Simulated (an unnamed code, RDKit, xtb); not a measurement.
**Isomers of C3H9O2PSi, a sample narrowed down**

A sample of isomers of C3H9O2PSi is drawn. Aim: find which of them has the lowest free energy at 298.15 K, then its properties. The sample is small against all isomers, and the most stable one of this formula need not be in it.

Plan: many cheap relaxations first (GFN2-xTB), then density-functional screening, relaxation at PBE0-D3(BJ)/def2-SVP, vibrations (at GFN2-xTB) and a final energy. The numbers are computed, not measured.

### Step 1. Possible bonding patterns

Isomers were taken from a list of plausible structures; this is a sample, not all of them. That gives 6 candidates.

| label | SMILES | spin |
| --- | --- | --- |
| c470 | CO[Si@H](P)C(C)=O | singlet |
| c522 | C[C@@H]1CO[Si@H](P)O1 | singlet |
| c641 | C=C[P@](=O)(O)C[SiH3] | singlet |
| c748 | C[C@H](OC=O)[SiH2]P | singlet |
| c804 | CC(=O)OC[SiH2]P | singlet |
| c980 | P[SiH]1OCCCO1 | singlet |

Candidates are built by distance geometry, with a force field where one applies, in up to four conformers (letters a to d).

### Step 2. First filter: tight binding

All 22 starts are relaxed the same way. One of them, c980a (taken from a list of plausible isomers, embedded by distance geometry and MMFF94), in full:

start.xyz

```xyz
16
c980a
C      1.236373     1.355321     0.988807
C     -0.218376     1.281905     1.423651
C     -0.678427    -0.191697     1.585985
O      1.538890     0.691941    -0.184108
O     -0.452387    -0.936282     0.383288
P      0.901318    -1.404936    -2.451764
Si     1.040011    -0.886035    -0.288709
H      0.177863    -0.254495    -2.780170
H      2.161696    -0.894081    -2.857630
H      1.960164    -1.790484     0.437366
H      1.859706     0.957054     1.856092
H      1.517279     2.418408     0.894390
H     -0.434792     1.838960     2.314251
H     -0.798161     1.719080     0.600030
H     -1.712892    -0.214941     1.821078
H     -0.117128    -0.647030     2.403356
```

Started as:

```console
$ xtb start.xyz --gfn 2 --opt
```

The log of the run, cut to the lines that bear on the results:

```text
* xtb version 6.7.1
[...]
          :  # basis functions                  49          :
[...]
          :  # electrons                        42          :
[...]
          :  Hamiltonian                  GFN2-xTB          :
[...]
          :  net charge                          0          :
          :  unpaired electrons                  0          :
[...]
   *** convergence criteria satisfied after 14 iterations ***
[...]
   *** GEOMETRY OPTIMIZATION CONVERGED AFTER 56 ITERATIONS ***
[...]
   *** convergence criteria satisfied after 3 iterations ***
[...]
         ::                     SUMMARY                     ::
         :::::::::::::::::::::::::::::::::::::::::::::::::::::
         :: total energy             -23.491657519062 Eh    ::
         :: gradient norm              0.000452998383 Eh/a0 ::
         :: HOMO-LUMO gap              4.805886040548 eV    ::
         ::.................................................::
         :: SCC energy               -23.696522580589 Eh    ::
         :: -> isotropic ES            0.058019842048 Eh    ::
         :: -> anisotropic ES          0.000857578190 Eh    ::
         :: -> anisotropic XC         -0.005996615950 Eh    ::
         :: -> dispersion             -0.012261231501 Eh    ::
         :: repulsion energy           0.204865061527 Eh    ::
         :: add. restraining           0.000000000000 Eh    ::
         :: total charge              -0.000000000000 e     ::
         :::::::::::::::::::::::::::::::::::::::::::::::::::::
[...]
        21        2.0000           -0.3791657             -10.3176 (HOMO)
        22                         -0.2025526              -5.5117 (LUMO)
[...]
     #   Z          covCN         q      C6AA      α(0)
     1   6          3.814     0.084    19.172     6.232
     2   6          3.804    -0.085    22.124     6.696
     3   6          3.813     0.084    19.173     6.232
     4   8          1.621    -0.372    20.334     6.086
     5   8          1.621    -0.372    20.332     6.086
     6  15          2.885    -0.184   168.764    23.343
     7  14          3.663     0.605    94.885    18.670
     8   1          0.977     0.027     2.629     2.534
     9   1          0.977     0.027     2.619     2.529
    10   1          0.916    -0.051     4.115     3.173
    11   1          0.924     0.020     2.731     2.584
    12   1          0.924     0.046     2.365     2.405
    13   1          0.925     0.044     2.397     2.421
    14   1          0.924     0.059     2.210     2.325
[...]
     #   Z sym  total        # sym  WBO       # sym  WBO       # sym  WBO
 ---------------------------------------------------------------------------
     1   6      3.950 --     2      1.011     4      0.991    11      0.976
                            12      0.970
     2   6      3.996 --     3      1.011     1      1.011    14      0.977
                            13      0.974
     3   6      3.950 --     2      1.011     5      0.991    16      0.976
                            15      0.970
     4   8      2.253 --     7      1.111     1      0.991
     5   8      2.253 --     7      1.112     3      0.991
     6  15      3.030 --     8      0.986     9      0.986     7      0.909
     7  14      3.978 --     5      1.112     4      1.111     6      0.909
                            10      0.853
     8   1      0.999 --     6      0.986
     9   1      0.999 --     6      0.986
[...]
molecular dipole:
                 x           y           z       tot (Debye)
 q only:        0.130       0.077       0.810
   full:        0.197       0.110       1.210       3.129
molecular quadrupole (traceless):
[...]
          | TOTAL ENERGY              -23.491657519062 Eh   |
          | GRADIENT NORM               0.000452998383 Eh/α |
          | HOMO-LUMO GAP               4.805886040548 eV   |
           -------------------------------------------------
[...]
```

### Step 3. Distinct minima at GFN2-xTB

22 of the 22 relaxations converged; 4 ended on a minimum already found. 18 distinct structures remain:

| label | start | SMILES after | spin | energy (kcal/mol) |
| --- | --- | --- | --- | --- |
| c522b | drawn | C[C@@H]1CO[Si@H](P)O1 | singlet | 0.0 |
| c980a | drawn | P[SiH]1OCCCO1 | singlet | 0.0 |
| c980b | drawn | P[SiH]1OCCCO1 | singlet | 1.0 |
| c641b | drawn | C=C[P@](=O)(O)C[SiH3] | singlet | 30.7 |
| c641d | drawn | C=C[P@](=O)(O)C[SiH3] | singlet | 31.5 |
| c641c | drawn | C=C[P@](=O)(O)C[SiH3] | singlet | 31.6 |
| c470c | drawn | CO[Si@H](P)C(C)=O | singlet | 54.7 |
| c470d | drawn | CO[Si@H](P)C(C)=O | singlet | 54.7 |
| c804a | drawn | CC(=O)OC[SiH2]P | singlet | 55.8 |
| c470b | drawn | CO[Si@H](P)C(C)=O | singlet | 56.2 |
| c470a | drawn | CO[Si@H](P)C(C)=O | singlet | 56.6 |
| c804b | drawn | CC(=O)OC[SiH2]P | singlet | 56.8 |
| c804c | drawn | CC(=O)OC[SiH2]P | singlet | 61.0 |
| c804d | drawn | CC(=O)OC[SiH2]P | singlet | 63.5 |
| c748a | drawn | C[C@H](OC=O)[SiH2]P | singlet | 66.6 |
| c748c | drawn | C[C@H](OC=O)[SiH2]P | singlet | 66.6 |
| c748b | drawn | C[C@H](OC=O)[SiH2]P | singlet | 67.5 |
| c748d | drawn | C[C@H](OC=O)[SiH2]P | singlet | 68.2 |

### Step 4. Screening with a density functional

A choice of the minima (the low ones first, few conformers of a pattern, up to a cap) and the lowest that fell apart get a single point at r2SCAN-D4/def2-SVP on the tight-binding geometry, and one at HF/STO-3G for comparison. The lowest singlets are also tried as triplets at the same geometry (label ending in t). The first, c522b:

input.yaml

```yaml
crystal:
  periodic: [false, false, false]
  atoms:
    - {symbol: C, position_ang: [1.788746, 0.220266, -0.050803]}
    - {symbol: C, position_ang: [1.207449, -0.172616, -1.401931]}
    - {symbol: C, position_ang: [0.892873, 1.063848, -2.264769]}
    - {symbol: O, position_ang: [-0.428280, 1.436169, -2.004269]}
    - {symbol: O, position_ang: [-0.008626, -0.851141, -1.216667]}
    - {symbol: P, position_ang: [-2.428440, 0.655513, 0.306968]}
    - {symbol: Si, position_ang: [-1.285697, 0.124669, -1.524851]}
    - {symbol: H, position_ang: [1.122737, 0.933783, 0.430488]}
    - {symbol: H, position_ang: [1.870801, -0.659813, 0.581654]}
    - {symbol: H, position_ang: [2.772415, 0.665090, -0.175571]}
    - {symbol: H, position_ang: [1.887092, -0.850253, -1.930331]}
    - {symbol: H, position_ang: [1.547490, 1.903773, -2.026532]}
    - {symbol: H, position_ang: [0.990553, 0.817681, -3.326888]}
    - {symbol: H, position_ang: [-1.991625, -0.473217, -2.660702]}
    - {symbol: H, position_ang: [-3.096248, -0.553323, 0.350979]}
    - {symbol: H, position_ang: [-3.451006, 1.277828, -0.383144]}
basis:
  gaussian: {orbitals: def2-SVP}
hamiltonian: {xc: {name: r2SCAN}, dispersion: d4}
scf: {lower_state_search: off}
```

Started as:

```console
$ dft run input.yaml --threads 4 --pin off --max-ram 7830MiB --events-out events.jsonl --progress --plain --runs-dir runs
```

The log of the run, cut to the lines that bear on the results:

```text
Warning: RAYON_NUM_THREADS=4 ignored (pool sized by the plan → 4); use --threads N
Functional definition: r2SCAN
  name "r2SCAN"
[...]
1685 factors; their error is unknown
[...]
mean field -24503.57836116 eV, -900.4898956506 hartree, gradient 7.4e-6 eV, S^2 0.000000; 0 other end points of the search recorded, 0 dependent functions left out
reference -24503.57837313 eV, -900.4898960906 hartree; 36, 36 occupied and 115, 115 virtual orbitals, 1685 factors
Total energy: -24503.69416114 eV, -900.4941512215 hartree
Checks for a lower state left out: stability, starts, cluster_reference, orbital_swaps, neighbouring_geometries, increment
```

Wall time 2 s (4 threads of Arm Neoverse V2, shared host); peak memory 0.21 GiB.

Relative energies in kcal/mol, each column from its lowest structure that stays in one piece:

| label | SMILES | spin | GFN2-xTB | HF/STO-3G | r2SCAN-D4/def2-SVP |
| --- | --- | --- | --- | --- | --- |
| c980a | P[SiH]1OCCCO1 | singlet | 0.0 | 1.6 | 0.0 |
| c980b | P[SiH]1OCCCO1 | singlet | 1.0 | 3.9 | 1.1 |
| c522b | C[C@@H]1CO[Si@H](P)O1 | singlet | 0.0 | 0.0 | 1.8 |
| c641b | C=C[P@](=O)(O)C[SiH3] | singlet | 30.7 | 142.0 | 29.4 |
| c522bt | C[C@@H]1CO[Si@H](P)O1 | triplet | – | – | 134.6 |
| c980at | P[SiH]1OCCCO1 | triplet | – | – | 135.6 |

### Step 5. Third filter: density-functional geometries

3 candidates are relaxed at PBE0-D3(BJ)/def2-SVP (chosen among the lowest in one piece, one conformer a pattern). The first, c980a:

input.yaml

```yaml
crystal:
  periodic: [false, false, false]
  atoms:
    - symbol: C
      position_ang: [1.125264, 1.530402, 1.130475]
    - symbol: C
      position_ang: [-0.325293, 1.215295, 1.473038]
    - symbol: C
      position_ang: [-0.538995, -0.289109, 1.580959]
    - symbol: O
      position_ang: [1.499682, 0.982245, -0.105032]
    - symbol: O
      position_ang: [-0.258635, -0.943153, 0.372265]
    - symbol: P
      position_ang: [0.621027, -0.657043, -2.594529]
    - symbol: Si
      position_ang: [1.106645, -0.565501, -0.434475]
    - symbol: H
      position_ang: [1.942652, -0.600924, -2.990447]
    - symbol: H
      position_ang: [0.594351, -2.037118, -2.625775]
    - symbol: H
      position_ang: [2.185754, -1.422511, 0.083918]
    - symbol: H
      position_ang: [1.784374, 1.136385, 1.914337]
    - symbol: H
      position_ang: [1.277572, 2.611310, 1.055324]
    - symbol: H
      position_ang: [-0.594302, 1.694283, 2.414034]
    - symbol: H
      position_ang: [-0.962231, 1.600311, 0.674856]
    - symbol: H
      position_ang: [-1.581220, -0.513778, 1.827008]
    - symbol: H
      position_ang: [0.104492, -0.698405, 2.369956]
basis:
  gaussian:
    orbitals: def2-SVP
hamiltonian:
  xc: pbe0
  dispersion: d3bj
scf:
  lower_state_search: "off"
relax:
  f_tol: 0.006
```

Started as:

```console
$ dft run input.yaml --threads 4 --pin off --max-ram 7830MiB --events-out events.jsonl --progress --plain --runs-dir runs
```

The log of the run, cut to the lines that bear on the results:

```text
Warning: RAYON_NUM_THREADS=4 ignored (pool sized by the plan → 4); use --threads N
[...]
Functional definition: PBE0
  name "PBE0"
[...]
1615 factors; integrals over basis functions are off by at most 3.5e-4 eV
[...]
mean field -24494.08990349 eV, -900.1412012629 hartree, gradient 2.5e-6 eV, S^2 0.000000; 0 other end points of the search recorded, 0 dependent functions left out
[...]
reference -24494.08993401 eV, -900.1412023844 hartree; 36, 36 occupied and 115, 115 virtual orbitals, 1615 factors
relax step   1: F+E_penalty+E_count = -24494.47589754 eV  Δ(F+E_penalty+E_count) = +0.000e0 eV  max|allowed force component| = 1.152e0 eV/Å  Δτ_max = 0.0000 Å  (16 SCF iters, accepted)
[...]
relax step   7: F+E_penalty+E_count = -24494.63596031 eV  Δ(F+E_penalty+E_count) = -7.289e-5 eV  max|allowed force component| = 9.512e-3 eV/Å  Δτ_max = 0.0113 Å  (19 SCF iters, accepted)
[...]
Atom 7 at     2.039308    -0.642514    -3.012765 Å, force    -0.000018     0.000032    -0.000034 eV/Å
Atom 8 at     0.651879    -2.137401    -2.635178 Å, force     0.000473     0.000013    -0.000335 eV/Å
Atom 9 at     2.195588    -1.462024    -0.023357 Å, force     0.001447    -0.001252     0.000825 eV/Å
Atom 10 at     1.812149     1.184360     1.910791 Å, force     0.000667     0.000313    -0.001899 eV/Å
Atom 11 at     1.252334     2.648249     1.076405 Å, force    -0.000231    -0.000084     0.000247 eV/Å
Atom 12 at    -0.544209     1.671223     2.501883 Å, force     0.000287    -0.000474    -0.001163 eV/Å
Atom 13 at    -1.005370     1.668325     0.785874 Å, force     0.001514    -0.001659    -0.001188 eV/Å
Atom 14 at    -1.615202    -0.484038     1.852305 Å, force     0.000175     0.000346     0.000164 eV/Å
Atom 15 at     0.060899    -0.728499     2.384748 Å, force    -0.000709    -0.001112    -0.001564 eV/Å
Dipole moment:     0.041133     0.065849     0.422245 e Å
Checks for a lower state left out: stability, starts, cluster_reference, orbital_swaps, neighbouring_geometries, increment
```

It took 19 s on 4 threads of Arm Neoverse V2, shared host; peak memory 0.42 GiB.

Energy change by step (eV): 0.0000, -0.1308, -0.1547, -0.1593, -0.1599, -0.1600, -0.1601, -0.1601.

After the run. Bond lengths: C1–C2 1.523 Å, C2–C3 1.523 Å, C1–O4 1.413 Å, C3–O5 1.413 Å, O4–Si7 1.665 Å, O5–Si7 1.665 Å, P6–Si7 2.243 Å, P6–H8 1.431 Å, P6–H9 1.431 Å, Si7–H10 1.496 Å, C1–H11 1.109 Å, C1–H12 1.102 Å, C2–H13 1.103 Å, C2–H14 1.103 Å, C3–H15 1.102 Å, C3–H16 1.109 Å. Some angles: C1–C2–C3 112.5°, C2–C1–O4 112.1°, C2–C3–O5 112.1°, C1–O4–Si7 119.8°, C3–O5–Si7 119.8°, O4–Si7–O5 106.4°, O4–Si7–P6 108.3°, O5–Si7–P6 108.2°, C1–C2–H13 109.4°, C1–C2–H14 109.1°.

### Step 6. Ranking at PBE0-D3(BJ)/def2-SVP

| label | spin | r2SCAN-D4/def2-SVP (kcal/mol) | PBE0-D3(BJ)/def2-SVP, relaxed (kcal/mol) | time |
| --- | --- | --- | --- | --- |
| c980a | singlet | 0.0 | 0.0 | 19 s |
| c522b | singlet | 1.8 | 1.1 | 26 s |
| c641b | singlet | 29.4 | 32.4 | 64 s |

c980a: Bond lengths: C1–C2 1.523 Å, C2–C3 1.523 Å, C1–O4 1.413 Å, C3–O5 1.413 Å, O4–Si7 1.665 Å, O5–Si7 1.665 Å, P6–Si7 2.243 Å, P6–H8 1.431 Å, P6–H9 1.431 Å, Si7–H10 1.496 Å, C1–H11 1.109 Å, C1–H12 1.102 Å, C2–H13 1.103 Å, C2–H14 1.103 Å, C3–H15 1.102 Å, C3–H16 1.109 Å. Some angles: C1–C2–C3 112.5°, C2–C1–O4 112.1°, C2–C3–O5 112.1°, C1–O4–Si7 119.8°, C3–O5–Si7 119.8°, O4–Si7–O5 106.4°, O4–Si7–P6 108.3°, O5–Si7–P6 108.2°, C1–C2–H13 109.4°, C1–C2–H14 109.1°.

c522b: Bond lengths: C1–C2 1.517 Å, C2–C3 1.543 Å, C3–O4 1.417 Å, C2–O5 1.426 Å, O4–Si7 1.676 Å, O5–Si7 1.675 Å, P6–Si7 2.252 Å, C1–H8 1.102 Å, C1–H9 1.099 Å, C1–H10 1.101 Å, C2–H11 1.103 Å, C3–H12 1.101 Å, C3–H13 1.105 Å, Si7–H14 1.490 Å, P6–H15 1.430 Å, P6–H16 1.431 Å. Some angles: C1–C2–C3 113.1°, C1–C2–O5 110.4°, C3–C2–O5 106.1°, C2–C3–O4 107.8°, C3–O4–Si7 109.1°, C2–O5–Si7 109.4°, O4–Si7–O5 96.9°, O4–Si7–P6 108.7°, O5–Si7–P6 113.1°, C1–C2–H11 109.9°.

c641b: Bond lengths: C1–C2 1.335 Å, C2–P6 1.802 Å, C3–P6 1.798 Å, O4–P6 1.492 Å, O5–P6 1.633 Å, C3–Si7 1.897 Å, C1–H8 1.095 Å, C1–H9 1.094 Å, C2–H10 1.096 Å, O5–H11 0.967 Å, C3–H12 1.102 Å, C3–H13 1.102 Å, Si7–H14 1.495 Å, Si7–H15 1.492 Å, Si7–H16 1.488 Å. Some angles: C1–C2–P6 119.2°, C2–P6–C3 107.2°, C2–P6–O4 112.5°, C2–P6–O5 104.4°, C3–P6–O4 115.1°, C3–P6–O5 101.2°, O4–P6–O5 115.2°, P6–C3–Si7 111.2°, C1–C2–H10 121.9°, P6–C2–H10 118.9°.

### Step 7. Vibrations and thermal terms

The lowest few in one piece go on as finalists. In this search the thermal terms come from GFN2-xTB at its own nearest minimum. The first, c980a:

start.xyz

```xyz
16
c980a
C      1.116235     1.556533     1.131616
C     -0.316749     1.220219     1.521814
C     -0.565658    -0.280656     1.586760
O      1.465115     1.017858    -0.126960
O     -0.305817    -0.916819     0.352392
P      0.650044    -0.707444    -2.677710
Si     1.090591    -0.564682    -0.482706
H      2.039308    -0.642514    -3.012765
H      0.651879    -2.137401    -2.635178
H      2.195588    -1.462024    -0.023357
H      1.812149     1.184360     1.910791
H      1.252334     2.648249     1.076405
H     -0.544209     1.671223     2.501883
H     -1.005370     1.668325     0.785874
H     -1.615202    -0.484038     1.852305
H      0.060899    -0.728499     2.384748
```

Started as:

```console
$ xtb start.xyz --gfn 2 --ohess tight
```

The log of the run, cut to the lines that bear on the results:

```text
* xtb version 6.7.1
[...]
          :  # basis functions                  49          :
[...]
          :  # electrons                        42          :
[...]
          :  Hamiltonian                  GFN2-xTB          :
[...]
          :  net charge                          0          :
          :  unpaired electrons                  0          :
[...]
   *** convergence criteria satisfied after 13 iterations ***
[...]
   *** GEOMETRY OPTIMIZATION CONVERGED AFTER 12 ITERATIONS ***
[...]
   *** convergence criteria satisfied after 3 iterations ***
[...]
         ::                     SUMMARY                     ::
         :::::::::::::::::::::::::::::::::::::::::::::::::::::
         :: total energy             -23.491657793414 Eh    ::
         :: gradient norm              0.000331322209 Eh/a0 ::
         :: HOMO-LUMO gap              4.805820615344 eV    ::
         ::.................................................::
         :: SCC energy               -23.696605103614 Eh    ::
         :: -> isotropic ES            0.058010989074 Eh    ::
         :: -> anisotropic ES          0.000859219454 Eh    ::
         :: -> anisotropic XC         -0.006011391812 Eh    ::
         :: -> dispersion             -0.012258818100 Eh    ::
         :: repulsion energy           0.204947310201 Eh    ::
         :: add. restraining           0.000000000000 Eh    ::
         :: total charge               0.000000000000 e     ::
         :::::::::::::::::::::::::::::::::::::::::::::::::::::
[...]
        21        2.0000           -0.3791790             -10.3180 (HOMO)
        22                         -0.2025683              -5.5122 (LUMO)
[...]
molecular dipole:
                 x           y           z       tot (Debye)
 q only:        0.134       0.079       0.813
   full:        0.203       0.114       1.212       3.138
molecular quadrupole (traceless):
[...]
          | TOTAL ENERGY              -23.491657793414 Eh   |
          | TOTAL ENTHALPY            -23.363193395191 Eh   |
          | TOTAL FREE ENERGY         -23.406772999263 Eh   |
          | GRADIENT NORM               0.000331390155 Eh/α |
[...]
```

### Step 8. Zero-point energy and free-energy terms

As xtb prints them, at 298.15 K, with its own treatment of low modes:

| label | SMILES | spin | lowest mode (cm⁻¹) | zero-point (kcal/mol) | G − E (kcal/mol) |
| --- | --- | --- | --- | --- | --- |
| c980a | P[SiH]1OCCCO1 | singlet | 79 | 74.6 | 53.3 |
| c522b | C[C@@H]1CO[Si@H](P)O1 | singlet | 55 | 74.1 | 52.6 |
| c641b | C=C[P@](=O)(O)C[SiH3] | singlet | 47 | 69.4 | 46.9 |

### Step 9. Last filter: a higher level

Single points at CCSD(T)/def2-SVP + MP2/def2-TZVPP - MP2/def2-SVP on the refined geometries decide the order.

c980a, CCSD(T)/def2-SVP:

input.yaml

```yaml
crystal:
  periodic: [false, false, false]
  atoms:
    - {symbol: C, position_ang: [1.116235, 1.556533, 1.131616]}
    - {symbol: C, position_ang: [-0.316749, 1.220219, 1.521814]}
    - {symbol: C, position_ang: [-0.565658, -0.280656, 1.586760]}
    - {symbol: O, position_ang: [1.465115, 1.017858, -0.126960]}
    - {symbol: O, position_ang: [-0.305817, -0.916819, 0.352392]}
    - {symbol: P, position_ang: [0.650044, -0.707444, -2.677710]}
    - {symbol: Si, position_ang: [1.090591, -0.564682, -0.482706]}
    - {symbol: H, position_ang: [2.039308, -0.642514, -3.012765]}
    - {symbol: H, position_ang: [0.651879, -2.137401, -2.635178]}
    - {symbol: H, position_ang: [2.195588, -1.462024, -0.023357]}
    - {symbol: H, position_ang: [1.812149, 1.184360, 1.910791]}
    - {symbol: H, position_ang: [1.252334, 2.648249, 1.076405]}
    - {symbol: H, position_ang: [-0.544209, 1.671223, 2.501883]}
    - {symbol: H, position_ang: [-1.005370, 1.668325, 0.785874]}
    - {symbol: H, position_ang: [-1.615202, -0.484038, 1.852305]}
    - {symbol: H, position_ang: [0.060899, -0.728499, 2.384748]}
basis:
  gaussian:
    orbitals: def2-SVP
correlation:
  method: ccsd_t
  frozen_orbitals: {H: 0, C: 1, Si: 5, P: 5, O: 1}
```

Started as:

```console
$ dft run input.yaml --threads 4 --pin off --max-ram 7830MiB --events-out events.jsonl --progress --plain --runs-dir runs
```

The log of the run, cut to the lines that bear on the results:

```text
Warning: RAYON_NUM_THREADS=4 ignored (pool sized by the plan → 4); use --threads N
Functional definition: HF
  name "HF"
[...]
1490 factors; integrals over basis functions are off by at most 1.2e-3 eV
[...]
mean field -24433.50093110 eV, -897.9145975963 hartree, gradient 2.1e-6 eV, S^2 0.000000; 0 other end points of the search recorded, 0 dependent functions left out
15 core orbitals not correlated: weight in the atoms' cores, before any rotation towards them, 1.000 or more for the frozen orbitals, at most 0.000 for the correlated occupied ones
reference -24433.50093110 eV, -897.9145975963 hartree; 21, 21 occupied and 115, 115 virtual orbitals, 1490 factors
second order -26.98258929 eV of doubles, -0.00000000 eV of singles
cycle   1  -28.08284787 eV  change    -1.1e0 eV  update   1.2e-1
[...]
cycle   9  -28.99581545 eV  change   -1.4e-5 eV  update   1.8e-5
perturbative correction -0.83944734 eV, -0.0308491207 hartree
Total energy: -24463.33619389 eV, -899.0110232807 hartree
```

Run time: 32 s. Hardware: 4 threads of Arm Neoverse V2, shared host; peak memory 1.3 GiB.

[end of part 1 of 2]
